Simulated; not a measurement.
Task: energies of removing a hydrogen of C2H6MgOS, SMILES C[O][Mg][S]C, with the program's Python interface. Give the script and its output. Settings (for the species named): r2SCAN, def2-SVPD basis, multiplicity 1.

| atom | x (Å) | y (Å) | z (Å) |
| --- | --- | --- | --- |
| C | 0.0886 | -0.5024 | 2.3778 |
| O | 0.2965 | -1.6954 | 1.7736 |
| Mg | 0.2285 | -1.3199 | -0.2053 |
| S | 0.2857 | -0.8479 | -2.5846 |
| C | -0.1457 | 0.8876 | -2.3066 |
| H | 0.0421 | -0.5526 | 3.4684 |
| H | 0.8500 | 0.2711 | 2.0699 |
| H | -0.9138 | -0.0724 | 2.0268 |
| H | -1.0968 | 1.0051 | -1.6866 |
| H | -0.2340 | 1.4229 | -3.2377 |
| H | 0.6642 | 1.3468 | -1.6752 |

The script, `run_bde.py`:
```python
'''X-H bond energies of C2H6MgOS without relaxation.'''

import dft as az


def energy_of(molecule, charge=0, unpaired=0):
    calc = (
        molecule.calculation()
        .basis(gaussian='def2-SVPD')
        .functional('r2scan')
        .scf(lower_state_search='light')
    )
    if charge:
        calc = calc.charge(charge)
    if unpaired:
        calc = calc.spin('collinear', total=unpaired)
    return calc.run(threads=1, pin='off').report['free_energy_ev']

def without(molecule, index):
    rest = az.Crystal.molecule()
    for i, site in enumerate(molecule.cartesian_sites):
        if i != index:
            rest = rest.atom(site.symbol, site.position_ang)
    return rest

geometry_ang = [
    ('C', (0.0886, -0.5024, 2.3778)),
    ('O', (0.2965, -1.6954, 1.7736)),
    ('Mg', (0.2285, -1.3199, -0.2053)),
    ('S', (0.2857, -0.8479, -2.5846)),
    ('C', (-0.1457, 0.8876, -2.3066)),
    ('H', (0.0421, -0.5526, 3.4684)),
    ('H', (0.85, 0.2711, 2.0699)),
    ('H', (-0.9138, -0.0724, 2.0268)),
    ('H', (-1.0968, 1.0051, -1.6866)),
    ('H', (-0.234, 1.4229, -3.2377)),
    ('H', (0.6642, 1.3468, -1.6752)),
]
mol = az.Crystal.molecule()
for symbol, xyz in geometry_ang:
    mol = mol.atom(symbol, xyz)

whole = energy_of(mol, 0)
hydrogen = energy_of(az.Crystal.molecule().atom('H', (0, 0, 0)), 0, 1)
print(f'E(molecule) = {whole:.5f} eV, E(H) = {hydrogen:.5f} eV')
for index in [7, 10]:
    radical = energy_of(without(mol, index), 0, 1)
    print(f'H{index}: homolysis {23.060548 * (radical + hydrogen - whole):.1f} kcal/mol')
```

```console
$ python run_bde.py
E(molecule) = -20487.73193 eV, E(H) = -13.58417 eV
H7: homolysis 90.3 kcal/mol
H10: homolysis 97.7 kcal/mol
```

Caveats:
- These settings explore the input space; basis and method may be short of convergence.
- The geometry is a force-field or estimated start, not a minimum of this method, and the basis set is short of its limit. All parts are taken at fixed geometry, without zero-point energy.
- The whole script took 64 s on 1 thread of Arm Neoverse V1 (shared host), peak memory 0.36 GiB.
